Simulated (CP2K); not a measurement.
# PM6 run of CH5AlNO− (SMILES O=C[NH][AlH3-])

What is the vertical electron affinity of CH5AlNO− at PM6? 

The results are computed with CP2K 2026.2.

2 further runs of the same task are left out: 2 set aside as unsound or not needed.

### Step 1. The system as given

CH5AlNO−: 9 atoms, total charge -1, spin state singlet. SMILES: `O=C[NH][AlH3-]`. Geometry: a GFN2-xTB relaxation, a rough one for these elements and not checked as a minimum. This is one conformer, not always the lowest.

Bond lengths: O1–C2 1.216 Å, C2–N3 1.326 Å, N3–Al4 1.901 Å, C2–H5 1.133 Å, N3–H6 1.018 Å, Al4–H7 1.609 Å, Al4–H8 1.586 Å, Al4–H9 1.618 Å. Some angles: O1–C2–N3 127.9°, C2–N3–Al4 146.7°, O1–C2–H5 118.3°, N3–C2–H5 113.8°, C2–N3–H6 112.4°, Al4–N3–H6 100.8°, N3–Al4–H7 103.6°, N3–Al4–H8 115.6°, N3–Al4–H9 99.3°, H7–Al4–H8 113.2°.

### Step 2. A single-point energy at PM6

mol.inp

```
&FORCE_EVAL
 METHOD QUICKSTEP
 &DFT
  CHARGE -1
  &QS
   METHOD PM6
   EPS_DEFAULT 1.0E-10
   &SE
    &COULOMB
     CUTOFF [angstrom] 50
     RC_RANGE [angstrom] 0
    &END COULOMB
    &EXCHANGE
     CUTOFF [angstrom] 50
     RC_RANGE [angstrom] 0
    &END EXCHANGE
   &END SE
  &END QS
  &POISSON
   PERIODIC NONE
   POISSON_SOLVER ANALYTIC
  &END POISSON
  ! self-consistent field
  &SCF
   SCF_GUESS ATOMIC
   EPS_SCF 1.0E-06
   MAX_SCF 80
   ADDED_MOS 8
   &DIAGONALIZATION
    ALGORITHM STANDARD
   &END DIAGONALIZATION
   &MIXING
    METHOD DIRECT_P_MIXING
    ALPHA 0.4
   &END MIXING
  &END SCF
  &PRINT
   &MOMENTS
    PERIODIC F
    REFERENCE COM
    MAX_MOMENT 1
   &END MOMENTS
   &MO ON
    ENERGIES T
    OCCUPATION_NUMBERS T
    NDIGITS 6
    &EACH
     QS_SCF 0
    &END EACH
    ADD_LAST NUMERIC
   &END MO
   &HIRSHFELD OFF
   &END HIRSHFELD
  &END PRINT
 &END DFT
 &SUBSYS
  &CELL
   ABC 14.6 13.5 13.8
   PERIODIC NONE
  &END CELL
  &COORD
   O      8.276295     8.507030     4.997080
   C      8.579655     8.109990     6.105370
   N      7.834185     7.415170     6.954110
   Al     6.166725     6.559040     7.272180
   H      9.617305     8.345410     6.494900
   H      8.322945     7.211210     7.823410
   H      6.523345     4.992970     7.180830
   H      4.982695     6.986740     6.307020
   H      5.921675     7.022980     8.802920
  &END COORD
 &END SUBSYS
&END FORCE_EVAL

&GLOBAL
 PROJECT mol
 RUN_TYPE ENERGY
 PRINT_LEVEL MEDIUM
&END GLOBAL
```

On the command line:

```sh
$ OMP_NUM_THREADS=1 cp2k.psmp mol.inp > mol.out
```

Log:

```text
CP2K| version string:                                       CP2K version 2026.2
[...]
 GLOBAL| Method name                                                        CP2K
[...]
 GLOBAL| Run type                                                         ENERGY
[...]
                             - Atoms:                                          9
[...]
                             - Spherical basis functions:                     26
[...]
 Number of electrons:                                                         24
[...]
     1 P_Mix/Diag. 0.40E+00    0.0     0.69427809       -19.3261520311 -1.93E+01
[...]
    17 DIIS/Diag.  0.28E-06    0.0     0.00000095       -26.1255115042 -1.33E-11
  *** SCF run converged in    17 steps ***
  Core-core repulsion energy [eV]:                           1296.58609614411557
  Core Hamiltonian energy [eV]:                             -1185.23178449359330
  Two-electron integral energy [eV]:                        -1644.53126728115080
  Electronic energy [eV]:                                   -2007.49741813416881
  Total energy [eV]:                                         -710.91132199005324
  Atomic reference energy [eV]:                               711.21420883016356
  Heat of formation [kcal/mol]:                                 6.98473701741578
[...]
 SE_DIPOLE| Moment [Debye]         -3.80876171      -0.60834096      -2.02358654
 SE_DIPOLE| Derivative [a.u.]       0.00000000       0.00000000       0.00000000
 ENERGY| Total FORCE_EVAL ( QS ) energy [hartree]            -26.125511504214316
[...]
```

Wall time 0.49 s (1 thread of Arm Neoverse N1, shared host); peak memory 0.14 GiB.

### Step 3. Doublet [CH5AlNO]2−

mol.inp

```
&global
    project mol
    run_type ENERGY
    print_level MEDIUM
&end

&force_eval
    method QS
    &dft
        charge -2
        multiplicity 2
        unrestricted_kohn_sham T
        &qs
            method PM6
            eps_default 1.0E-10
            &se
                &coulomb
                    cutoff [angstrom] 50
                    rc_range [angstrom] 0
                &end
                &exchange
                    cutoff [angstrom] 50
                    rc_range [angstrom] 0
                &end
            &end
        &end
        &poisson
            periodic NONE
            poisson_solver ANALYTIC
        &end
        &scf
            scf_guess ATOMIC
            eps_scf 1.0E-06
            max_scf 150
            added_mos 2
            &diagonalization
                algorithm STANDARD
            &end
            &mixing
                method DIRECT_P_MIXING
                alpha 0.4
            &end
        &end
        &print
            &moments
                periodic F
                reference COM
                max_moment 1
            &end
            &mo ON
                energies T
                occupation_numbers T
                ndigits 6
                &each
                    qs_scf 0
                &end
                add_last NUMERIC
            &end
            &hirshfeld OFF
            &end
        &end
    &end
    &subsys
        &cell
            abc [angstrom] 14.6 13.5 13.8
            periodic NONE
        &end
        &coord
            O      8.276295     8.507030     4.997080
            C      8.579655     8.109990     6.105370
            N      7.834185     7.415170     6.954110
            Al     6.166725     6.559040     7.272180
            H      9.617305     8.345410     6.494900
            H      8.322945     7.211210     7.823410
            H      6.523345     4.992970     7.180830
            H      4.982695     6.986740     6.307020
            H      5.921675     7.022980     8.802920
        &end
    &end
&end
```

On the command line:

```sh
$ OMP_NUM_THREADS=1 cp2k.psmp -i mol.inp > mol.out 2>&1
```

Log:

```text
CP2K| version string:                                       CP2K version 2026.2
[...]
 GLOBAL| Method name                                                        CP2K
[...]
 GLOBAL| Run type                                                         ENERGY
[...]
                             - Atoms:                                          9
[...]
                             - Spherical basis functions:                     26
[...]
 Number of electrons:                                                         13
[...]
     1 P_Mix/Diag. 0.40E+00    0.0     0.36142928       -18.2346562767 -1.82E+01
[...]
    21 DIIS/Diag.  0.93E-07    0.0     0.00000078       -25.9196526342 -4.26E-12
  *** SCF run converged in    21 steps ***
  Core-core repulsion energy [eV]:                           1296.58609614411557
  Core Hamiltonian energy [eV]:                             -1221.66380433475092
  Two-electron integral energy [eV]:                        -1560.46381813502649
  Electronic energy [eV]:                                   -2001.89571340226394
  Total energy [eV]:                                         -705.30961725814859
  Atomic reference energy [eV]:                               711.21420883016356
  Heat of formation [kcal/mol]:                               136.16312716245747
[...]
 SE_DIPOLE| Moment [Debye]         -0.30897105       1.51877218      -3.47718644
 SE_DIPOLE| Derivative [a.u.]       0.00000000       0.00000000       0.00000000
 ENERGY| Total FORCE_EVAL ( QS ) energy [hartree]            -25.919652634212195
[...]
```

It took 0.53 s on 1 thread of Arm Neoverse N1, shared host; peak memory 0.14 GiB.

### Step 4. What came out

At PM6:

| quantity | value |
| --- | --- |
| singlet CH5AlNO−: total energy | -26.12551 Eh |
| singlet CH5AlNO−: HOMO energy | -4.94 eV |
| singlet CH5AlNO−: LUMO energy | 6.01 eV |
| singlet CH5AlNO−: HOMO–LUMO gap | 10.95 eV |
| singlet CH5AlNO−: heat of formation | 7.0 kcal/mol |
| doublet [CH5AlNO]2−: total energy | -25.91965 Eh |
| doublet [CH5AlNO]2−: HOMO energy (highest over α and β) | 5.18 eV |
| doublet [CH5AlNO]2−: LUMO energy (lowest over α and β) | 13.03 eV |
| doublet [CH5AlNO]2−: heat of formation | 136.2 kcal/mol |
| vertical electron affinity (to the doublet dianion) | -5.602 eV |

What this shows: The dianion lies 5.60 eV (540 kJ/mol) above the anion: the electron isn't bound at this level. The HOMO (doublet [CH5AlNO]2−) lies at positive energy, 5.18 eV: the electron is unbound at this level or held by a compact basis; values depend on the basis.
